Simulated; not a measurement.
# IrO: magnetic order and moments, part 2 of 3

This session on IrO sets out to find which magnetic order is lowest.

DFT PBEsol, scalar-relativistic, plane waves, PAW for the base; runs at other levels say so in their headings and inputs. Earlier steps stand in the parts before. Steps at another level of theory say so in their titles or inputs.

**5. Magnetic start with U = 3 eV: large parallel starting moments**

input.yaml

```yaml
crystal:
  lattice:
    - [2.7725764476, 0.0, 0.0]
    - [0.0, 2.7725764476, 0.0]
    - [0.0, 0.0, 2.7725764476]
  atoms:
    - { symbol: Ir, position: [0.0, 0.0, 0.0], spin: 2.5 }
    - { symbol: O, position: [0.5, 0.5, 0.5] }
basis:
  ecutwfc: 420
kpoints:
  mp_grid: { grid: [16, 16, 16] }
hamiltonian:
  xc: pbesol
  hubbard: { sites: [{ species: Ir, l: d, u_eff: 3.0 }] }
scf:
  occupations: { method: gaussian, width: 0.05 }
output:
  forces: true
  stress: true
  eigenvalues: true
  populations: true
magnetization:
  spin_polarized: true
```

Launch:

```sh
dft run input.yaml --threads 1 --pin off --max-ram 2560MiB --backend cpu --events-out ev --progress --plain --runs-dir out
```

What it wrote:

```text
Warning: RAYON_NUM_THREADS=1 ignored (pool sized by the plan → 1); use --threads N
Ir: projections on atomic orbitals take those of the free atom [Kr 4d10 4f14] 5s2 5p6 5d7 6s2, of charge +0.00 (hamiltonian.pseudopotentials.projection_atoms); the dataset's partial waves leave at most 8.4e-5 of an orbital's norm unspanned inside its sphere
O: projections on atomic orbitals take those of the free atom [He] 2s2 2p4, of charge +0.00 (hamiltonian.pseudopotentials.projection_atoms); the dataset's partial waves leave at most 1.9e-8 of an orbital's norm unspanned inside its sphere
Engine: dft, x86_64-unknown-linux-gnu
Pseudopotentials: kind: paw
Pseudopotential: Ir, paw, valence charge 17, recommended cutoff 420 eV (normal), Ir.paw
Pseudopotential: O, paw, valence charge 6, recommended cutoff 420 eV (normal), O.paw
Functional definition: PBEsol
  exchange = pbesol_x
  correlation = pbesol_c
Crystal: 2 atoms, lattice volume = 21.313 Å³
Basis set: ecut = 420 eV, 437 PW (Γ), exchange–correlation on 40×40×40 points (8 copies of the dense FFT grid, shifted against one another)
Bands: 17, of which v1, the nominal top of the filled ones, is band 12 counted from 1 (11 counted from 0)
Symmetry: 48 space group operations
Space group: Pm-3m (ITA 221), of the structure as read, at distance tolerance 2.8e-5 Å
Magnetic group: BNS 221.92 (UNI 1594), of the structure as read, at distance tolerance 2.8e-5 Å
k-points: 165 of 4096
Non-local potential: Ir, projectors of the file, l = 0: 3, l = 1: 2, l = 2: 2, l = 3: 1
Non-local potential: O, projectors of the file, l = 0: 2, l = 1: 2, l = 2: 1
PAW form: soft (Blöchl's): semilocal exchange-correlation on the pseudo side does not see the compensation charge
PAW frozen core: Ir, regenerated for the run's functional, and the local potential with it (the file was generated under x = pbe(κ = 0.804, μ = 0.2195149727645171), c = pbe(β = 0.06672455060314922))
PAW frozen core: O, regenerated for the run's functional, and the local potential with it (the file was generated under x = pbe(κ = 0.804, μ = 0.2195149727645171), c = pbe(β = 0.06672455060314922))
PAW one-centre angular grid: Ir, 590 points (default); XC on 64 Gauss nodes
PAW one-centre angular grid: O, 110 points (default); XC on 64 Gauss nodes
Initial density: superposition of atomic densities (chi_scale 0.1, normalization cell, long waves kept (reshape's long-wave potential 0.00 eV rms))
Starting moments: Σ|m| = 2.5 μB on 1 of 2 sites
Initial wavefunctions: pseudopotential atomic-orbital guess
Functional: x = pbesol(κ = 0.804, μ = 0.12345679012345678), c = pbesol(β = 0.046)
SCF iter   1: F=—  HF=-12353.802434 eV  |F-HF|=—  |Δ(HF+E_count)|=         —  Δρ=1.58e-1 (↑9.15e-2 ↓1.58e-1)  dr2=1.09e1  dr2_m=1.15e0  M=1.231 μB ∫|m|=1.231 μB  β_m=0.30  ethr=3.10e-3  ⟨swp⟩=4.5  Hψ=24387  notcnv=0
preconditioner: auto → none  [metal: Δε(μ)=0.004 eV  Ē_g=14.566 eV  σ=0.050 eV  W_gap=0.04  n_scr=6 (ndim 8)  ℏωp=31.2 eV  f_vac=0.000  D(μ)=1.33/eV (n_scr^D=18)  sad-step TF]
SCF iter   2: F=—  HF=-12352.544352 eV  |F-HF|=—  |Δ(HF+E_count)|=    1.26e0  Δρ=5.47e-2 (↑3.43e-2 ↓5.47e-2)  dr2=4.19e-1  dr2_m=3.35e-1  M=1.772 μB ∫|m|=1.772 μB  β_m=0.30  ethr=3.10e-3  ⟨swp⟩=2.3  Hψ=12332  notcnv=0  defer=318
SCF iter   3: F=—  HF=-12352.566010 eV  |F-HF|=—  |Δ(HF+E_count)|=   2.17e-2  Δρ=3.24e-2 (↑3.24e-2 ↓2.99e-2)  dr2=3.34e-2  dr2_m=1.74e-1  M=1.843 μB ∫|m|=1.843 μB  β_m=1.00  ethr=1.82e-3  ⟨swp⟩=2.1  Hψ=9170  notcnv=0  defer=299
SCF iter   4: F=—  HF=-12352.650176 eV  |F-HF|=—  |Δ(HF+E_count)|=   8.42e-2  Δρ=7.07e-3 (↑7.07e-3 ↓4.64e-3)  dr2=6.93e-3  dr2_m=4.85e-3  M=1.840 μB ∫|m|=1.842 μB  β_m=0.30  ethr=1.45e-4  ⟨swp⟩=2.0  Hψ=10404  notcnv=0  defer=292
SCF iter   5: F=—  HF=-12352.668081 eV  |F-HF|=—  |Δ(HF+E_count)|=   1.79e-2  Δρ=6.28e-3 (↑2.67e-3 ↓6.28e-3)  dr2=4.16e-3  dr2_m=3.58e-3  M=1.822 μB ∫|m|=1.824 μB  β_m=0.30  ethr=3.01e-5  ⟨swp⟩=2.1  Hψ=10037  notcnv=0  defer=295
Mixer restart at iter 5: flushing history
spin-set hold released at iteration 5 (site moments contracting): the magnetisation degrees of freedom join the quasi-Newton model from the next iteration; the mixer history was flushed
SCF iter   6: F=—  HF=-12352.678238 eV  |F-HF|=—  |Δ(HF+E_count)|=   1.02e-2  Δρ=5.58e-3 (↑5.58e-3 ↓3.68e-3)  dr2=2.92e-3  dr2_m=3.55e-3  M=1.828 μB ∫|m|=1.830 μB  β_m=0.58  ethr=1.81e-5  ⟨swp⟩=1.7  Hψ=7850  notcnv=0  defer=294
SCF iter   7: F=—  HF=-12352.693601 eV  |F-HF|=—  |Δ(HF+E_count)|=   1.54e-2  Δρ=7.92e-3 (↑3.14e-3 ↓7.92e-3)  dr2=2.27e-2  dr2_m=2.33e-3  M=1.777 μB ∫|m|=1.780 μB  β_m=0.61  ethr=1.27e-5  ⟨swp⟩=2.0  Hψ=9975  notcnv=0  defer=287
SCF iter   8: F=—  HF=-12352.698063 eV  |F-HF|=—  |Δ(HF+E_count)|=   4.46e-3  Δρ=2.28e-3 (↑1.96e-3 ↓2.28e-3)  dr2=1.22e-4  dr2_m=8.23e-4  M=1.768 μB ∫|m|=1.771 μB  β_m=0.81  ethr=1.27e-5  ⟨swp⟩=1.8  Hψ=9151  notcnv=0  defer=285
SCF iter   9: F=—  HF=-12352.699591 eV  |F-HF|=—  |Δ(HF+E_count)|=   1.53e-3  Δρ=1.41e-3 (↑1.41e-3 ↓6.67e-4)  dr2=2.41e-4  dr2_m=1.71e-4  M=1.739 μB ∫|m|=1.742 μB  β_m=0.79  ethr=5.31e-7  ⟨swp⟩=2.0  Hψ=9684  notcnv=0  defer=284
SCF iter  10: F=—  HF=-12352.699702 eV  |F-HF|=—  |Δ(HF+E_count)|=   1.11e-4  Δρ=5.79e-4 (↑5.79e-4 ↓5.21e-4)  dr2=1.52e-5  dr2_m=5.54e-5  M=1.723 μB ∫|m|=1.725 μB  β_m=0.90  ethr=5.31e-7  ⟨swp⟩=2.0  Hψ=8987  notcnv=0  defer=284
SCF iter  11: F=—  HF=-12352.699772 eV  |F-HF|=—  |Δ(HF+E_count)|=   7.00e-5  Δρ=6.05e-4 (↑6.05e-4 ↓4.74e-4)  dr2=7.53e-5  dr2_m=4.12e-5  M=1.711 μB ∫|m|=1.713 μB  β_m=0.95  ethr=6.62e-8  ⟨swp⟩=2.3  Hψ=8673  notcnv=0  defer=284
SCF iter  12: F=—  HF=-12352.699883 eV  |F-HF|=—  |Δ(HF+E_count)|=   1.11e-4  Δρ=3.83e-4 (↑3.32e-4 ↓3.83e-4)  dr2=5.55e-5  dr2_m=1.36e-5  M=1.676 μB ∫|m|=1.678 μB  β_m=0.97  ethr=6.62e-8  ⟨swp⟩=2.5  Hψ=9323  notcnv=0  defer=284
SCF iter  13: F=—  HF=-12352.699939 eV  |F-HF|=—  |Δ(HF+E_count)|=   5.62e-5  Δρ=9.24e-5 (↑9.24e-5 ↓9.14e-5)  dr2=2.37e-7  dr2_m=1.37e-6  M=1.639 μB ∫|m|=1.641 μB  β_m=0.99  ethr=6.62e-8  ⟨swp⟩=2.0  Hψ=9259  notcnv=0  defer=284
SCF iter  14: F=—  HF=-12352.699940 eV  |F-HF|=—  |Δ(HF+E_count)|=   1.14e-6  Δρ=3.89e-5 (↑3.67e-5 ↓3.89e-5)  dr2=3.36e-7  dr2_m=1.64e-7  M=1.641 μB ∫|m|=1.643 μB  β_m=0.99  ethr=4.35e-10  ⟨swp⟩=7.6  Hψ=25340  notcnv=0
SCF iter  15: F=—  HF=-12352.699941 eV  |F-HF|=—  |Δ(HF+E_count)|=   9.51e-7  Δρ=1.62e-5 (↑1.62e-5 ↓9.59e-6)  dr2=1.01e-7  dr2_m=1.27e-8  M=1.636 μB ∫|m|=1.638 μB  β_m=1.00  ethr=1.03e-9  ⟨swp⟩=2.0  Hψ=9280  notcnv=0
SCF iter  16: F=-12352.699941 eV  HF=-12352.699941 eV  |F-HF|=1.33e-10  |Δ(HF+E_count)|=   3.60e-9  Δρ=2.19e-6 (↑2.19e-6 ↓1.02e-6)  dr2=2.46e-10  dr2_m=4.31e-10  M=1.636 μB ∫|m|=1.639 μB  ethr=4.35e-10  ⟨swp⟩=3.7  Hψ=16805  notcnv=0
SCF 1 converged in 16 iterations: F = -12352.699941 eV  dr2 = 2.46e-10
Initial density: read from a saved state, or passed on in memory by an earlier SCF of this step, an earlier step, the calling program or the single point that the run made first
Starting moments: Σ|m| = 2.5 μB on 1 of 2 sites; this step starts from the density that it was given
Initial wavefunctions: those read from a saved state, or passed on in memory by an earlier step or the calling program
iter 1 solved again at ethr=1.07e-12 eV; its pass at ethr=4.35e-6 eV (dr2=2.45e-10 eV) is discarded
SCF iter   1: F=—  HF=-12352.699941 eV  |F-HF|=—  |Δ(HF+E_count)|=         —  Δρ=2.19e-6 (↑2.19e-6 ↓1.02e-6)  dr2=2.45e-10  dr2_m=4.31e-10  M=1.636 μB ∫|m|=1.639 μB  ethr=1.07e-12  ⟨swp⟩=1.0  Hψ=34145  notcnv=0
preconditioner: auto → none  [metal: Δε(μ)=0.013 eV  Ē_g=14.619 eV  σ=0.050 eV  W_gap=0.15  n_scr=6 (ndim 8)  ℏωp=31.2 eV  f_vac=0.000  D(μ)=2.36/eV (n_scr^D=26)]
SCF iter   2: F=—  HF=-12352.699896 eV  |F-HF|=—  |Δ(HF+E_count)|=   4.50e-5  Δρ=7.17e-4 (↑7.17e-4 ↓2.86e-4)  dr2=8.50e-5  dr2_m=3.52e-5  M=1.602 μB ∫|m|=1.605 μB  ethr=4.35e-6  ⟨swp⟩=1.0  Hψ=24521  notcnv=0
SCF iter   3: F=—  HF=-12352.699942 eV  |F-HF|=—  |Δ(HF+E_count)|=   4.56e-5  Δρ=9.53e-5 (↑7.85e-5 ↓9.53e-5)  dr2=4.52e-6  dr2_m=1.00e-7  M=1.634 μB ∫|m|=1.637 μB  ethr=5.99e-7  ⟨swp⟩=1.0  Hψ=12858  notcnv=0
SCF iter   4: F=-12352.699941 eV  HF=-12352.699941 eV  |F-HF|=2.49e-9  |Δ(HF+E_count)|=   6.08e-7  Δρ=5.07e-6 (↑5.07e-6 ↓3.13e-6)  dr2=5.48e-9  dr2_m=2.30e-9  M=1.636 μB ∫|m|=1.638 μB  ethr=4.35e-10  ⟨swp⟩=1.0  Hψ=12544  notcnv=0
an SCF along what the orbitals of the run's state read of its open shells (or to have them read: on a GPU, or by another smearing), with the run's symmetry operations kept, reached no lower state that the run goes on to. This is no proof of a minimum
iter 1 solved again at ethr=1.07e-12 eV; its pass at ethr=4.35e-6 eV (dr2=2.45e-10 eV) is discarded
SCF iter   1: F=—  HF=-12352.699941 eV  |F-HF|=—  |Δ(HF+E_count)|=         —  Δρ=2.19e-6 (↑2.19e-6 ↓1.02e-6)  dr2=2.45e-10  dr2_m=4.31e-10  M=1.636 μB ∫|m|=1.639 μB  ethr=1.07e-12  ⟨swp⟩=1.0  Hψ=34145  notcnv=0
SCF iter   2: F=—  HF=-12352.721517 eV  |F-HF|=—  |Δ(HF+E_count)|=   2.16e-2  Δρ=1.45e-2 (↑1.36e-2 ↓1.45e-2)  dr2=1.57e-1  dr2_m=4.58e-3  M=1.789 μB ∫|m|=1.791 μB  ethr=4.35e-6  ⟨swp⟩=1.0  Hψ=29033  notcnv=0
SCF iter   3: F=—  HF=-12352.700107 eV  |F-HF|=—  |Δ(HF+E_count)|=   2.14e-2  Δρ=2.38e-3 (↑1.76e-3 ↓2.38e-3)  dr2=3.73e-3  dr2_m=2.18e-4  M=1.734 μB ∫|m|=1.736 μB  ethr=4.35e-6  ⟨swp⟩=1.0  Hψ=16579  notcnv=0
SCF iter   4: F=—  HF=-12352.699911 eV  |F-HF|=—  |Δ(HF+E_count)|=   1.95e-4  Δρ=3.01e-4 (↑3.01e-4 ↓2.97e-4)  dr2=4.36e-5  dr2_m=9.44e-6  M=1.667 μB ∫|m|=1.669 μB  ethr=4.35e-6  ⟨swp⟩=1.0  Hψ=12827  notcnv=0
an SCF towards Hund's moment on open shells that bore less, with the run's symmetry operations kept, reached no lower state that the run goes on to. This is no proof of a minimum
iter 1 solved again at ethr=1.07e-12 eV; its pass at ethr=4.35e-6 eV (dr2=2.45e-10 eV) is discarded
SCF iter   1: F=—  HF=-12352.699941 eV  |F-HF|=—  |Δ(HF+E_count)|=         —  Δρ=2.19e-6 (↑2.19e-6 ↓1.02e-6)  dr2=2.45e-10  dr2_m=4.31e-10  M=1.636 μB ∫|m|=1.639 μB  ethr=1.07e-12  ⟨swp⟩=1.0  Hψ=34145  notcnv=0
SCF iter   2: F=—  HF=-12353.257384 eV  |F-HF|=—  |Δ(HF+E_count)|=   5.57e-1  Δρ=7.41e-2 (↑6.73e-2 ↓7.41e-2)  dr2=3.97e0  dr2_m=1.61e-1  M=1.739 μB ∫|m|=1.744 μB  ethr=4.35e-6  ⟨swp⟩=1.0  Hψ=32819  notcnv=0
SCF iter   3: F=—  HF=-12352.695200 eV  |F-HF|=—  |Δ(HF+E_count)|=   5.62e-1  Δρ=5.46e-3 (↑3.14e-3 ↓5.46e-3)  dr2=1.05e-2  dr2_m=1.73e-3  M=1.952 μB ∫|m|=1.954 μB  ethr=5.92e-6  ⟨swp⟩=1.0  Hψ=17758  notcnv=0
SCF iter   4: F=—  HF=-12352.699924 eV  |F-HF|=—  |Δ(HF+E_count)|=   4.72e-3  Δρ=1.30e-4 (↑1.11e-4 ↓1.30e-4)  dr2=3.13e-7  dr2_m=2.66e-6  M=1.658 μB ∫|m|=1.661 μB  ethr=4.35e-6  ⟨swp⟩=1.0  Hψ=15762  notcnv=0
an SCF towards Hund's moment on open shells that bore less, with the run's symmetry operations kept, reached no lower state that the run goes on to. This is no proof of a minimum
Symmetry: 16 space group operations
k-points: 405 of 4096
iter 1 solved again at ethr=1.07e-12 eV; its pass at ethr=4.35e-6 eV (dr2=2.45e-10 eV) is discarded
SCF iter   1: F=—  HF=-12352.699941 eV  |F-HF|=—  |Δ(HF+E_count)|=         —  Δρ=2.19e-6 (↑2.19e-6 ↓1.02e-6)  dr2=2.45e-10  dr2_m=4.31e-10  M=1.636 μB ∫|m|=1.639 μB  ethr=1.07e-12  ⟨swp⟩=1.0  Hψ=83792  notcnv=0
SCF iter   2: F=—  HF=-12352.804072 eV  |F-HF|=—  |Δ(HF+E_count)|=   1.04e-1  Δρ=3.24e-2 (↑3.09e-2 ↓3.24e-2)  dr2=7.65e-1  dr2_m=2.97e-2  M=1.913 μB ∫|m|=1.916 μB  ethr=4.35e-6  ⟨swp⟩=1.0  Hψ=73981  notcnv=0
SCF iter   3: F=—  HF=-12352.698694 eV  |F-HF|=—  |Δ(HF+E_count)|=   1.05e-1  Δρ=4.00e-3 (↑3.74e-3 ↓4.00e-3)  dr2=9.09e-3  dr2_m=1.06e-3  M=1.880 μB ∫|m|=1.882 μB  ethr=4.35e-6  ⟨swp⟩=1.0  Hψ=40319  notcnv=0
SCF iter   4: F=—  HF=-12352.699480 eV  |F-HF|=—  |Δ(HF+E_count)|=   7.87e-4  Δρ=8.68e-4 (↑8.68e-4 ↓7.50e-4)  dr2=1.56e-4  dr2_m=9.53e-5  M=1.758 μB ∫|m|=1.760 μB  ethr=4.35e-6  ⟨swp⟩=1.0  Hψ=37748  notcnv=0
an SCF towards Hund's moment on open shells that bore less, with 32 of the crystal's symmetry operations given up (405 k-points in place of 165), reached no lower state that the run goes on to. This is no proof of a minimum
SCF converged after 16 iterations
Magnetization: 1.6361 μB (12.3180 up, 10.6820 down)
Absolute magnetization: 1.6388 μB (∫|ρ↑−ρ↓|, with the PAW one-centre terms)
Spin contamination: 0.0139 ħ² per cell (⟨S²⟩ above its minimum at these occupations)
Per-site moments (μB) at R_I (Å): [(1.2009324297331911, 0.990462675491856), (0.2643341319380586, 0.990462675491856)]
Free energy (F): -12352.699941 eV
Harris-Foulkes:  -12352.699941 eV  (|F-HF|=1.33e-10)
Internal energy: -12352.696990 eV  (E = F + TS)
E sigma→0 (E₀):  -12352.698466 eV
Entropy (-TS):   -0.002951 eV (-1.476 meV/atom)
Fermi energy:    19.489785 eV
--- Per-component energies (eV) ---
  E_band       = -118.205254
  E_kinetic    = 798.551678
  E_local      = -1389.694925  (includes V_loc(G=0)·N_el)
  E_nonlocal   = 126.622670
  E_hartree    = 507.089079
  E_xc         = -337.765185
  E_vxc        = -391.094262  (∫ρ·V_xc dr)
  E_hubbard    = 2.331310  (on-site DFT+U / exact-exchange correction)
  E_vhub       = -6.794899  (the Hubbard potential's part of the band-sum identity)
  E_paw        = -9240.746925  (= ΣΔE_a)
  E_vpaw       = -269.975673  (= ΣTr[D̂ρ^β])
  E_aug_tail   = 0.002171  (compensation charges beyond the density's cutoff)
  E_ewald      = -2819.387435
  E_core_change = 0.300573  (= ΣΔE_core)
  E_smearing   = -0.002951  (= −TS)
  E_closure    = -0.000000  (closes the sum)
  Σ components = -12352.699941   (vs F -12352.699941, Δ=0.00e0)
--- Forces (eV/Å), atoms counted from 1 ---
  atom   1  Ir    -0.00000000     0.00000000     0.00000000
  atom   2  O      0.00000000    -0.00000000     0.00000000
  max |Σ_I F_I| component: 2.44e-29 eV/Å
--- Stress (GPa, compression-positive) ---
        6.769895      -0.000000       0.000000
       -0.000000       6.769895      -0.000000
        0.000000      -0.000000       6.769895
  P = ⅓ Tr σ = 6.7699 GPa (67.699 kbar)
--- Band table (eV; the first three rows and the last of 330) ---
  k-point 0 ↑: bands = ["-72.5707", "-29.3989", "-29.3989", "-29.3989", "-1.1275", "13.0240", "13.0240", "15.6688", "15.6688", "15.6688", "17.4379", "18.1170", "18.1170", "18.1170", "37.4060", "37.4060", "37.9099"]
  k-point 1 ↑: bands = ["-72.5700", "-29.4129", "-29.3978", "-29.3978", "-1.0880", "13.0041", "13.0465", "15.3781", "15.5403", "15.5403", "17.8795", "18.1261", "18.2291", "18.2291", "36.6928", "36.9749", "37.8575"]
  k-point 2 ↑: bands = ["-72.5683", "-29.4525", "-29.3945", "-29.3945", "-0.9736", "12.7827", "13.1112", "15.1427", "15.2219", "15.2219", "18.1520", "18.5025", "18.5025", "18.7256", "35.5979", "35.9990", "37.6668"]
  k-point 164 ↓: bands = ["-71.8051", "-28.7897", "-28.7897", "-28.7897", "1.4992", "11.4878", "11.4878", "11.4878", "21.3084", "21.3084", "21.9063", "21.9063", "21.9063", "26.7569", "26.7569", "26.7569", "32.8456"]
Occupation matrices written to <dir>
--- Löwdin populations: 2 sites ---
  site symbol       q [e]    m [muB]
     0     Ir     16.2452     1.3668
     1      O      6.6363     0.2695
  spilling = 0.005150 (of n_electrons = 23.000000)
```

Wall time 2 min (1 thread of Intel Xeon Platinum 8375C at 2.90GHz (Ice Lake), shared host); peak memory 1.1 GiB.

Read-out: -6176.3492 eV/atom at zero smearing, pressure 6.77 GPa and no gap on the mesh. Site moments in spheres: Ir +1.20, O +0.26 μB; cell moment 1.64 μB. The log warns that the count of filled bands differs between k-points.

(Continued in part 3 of 3.)
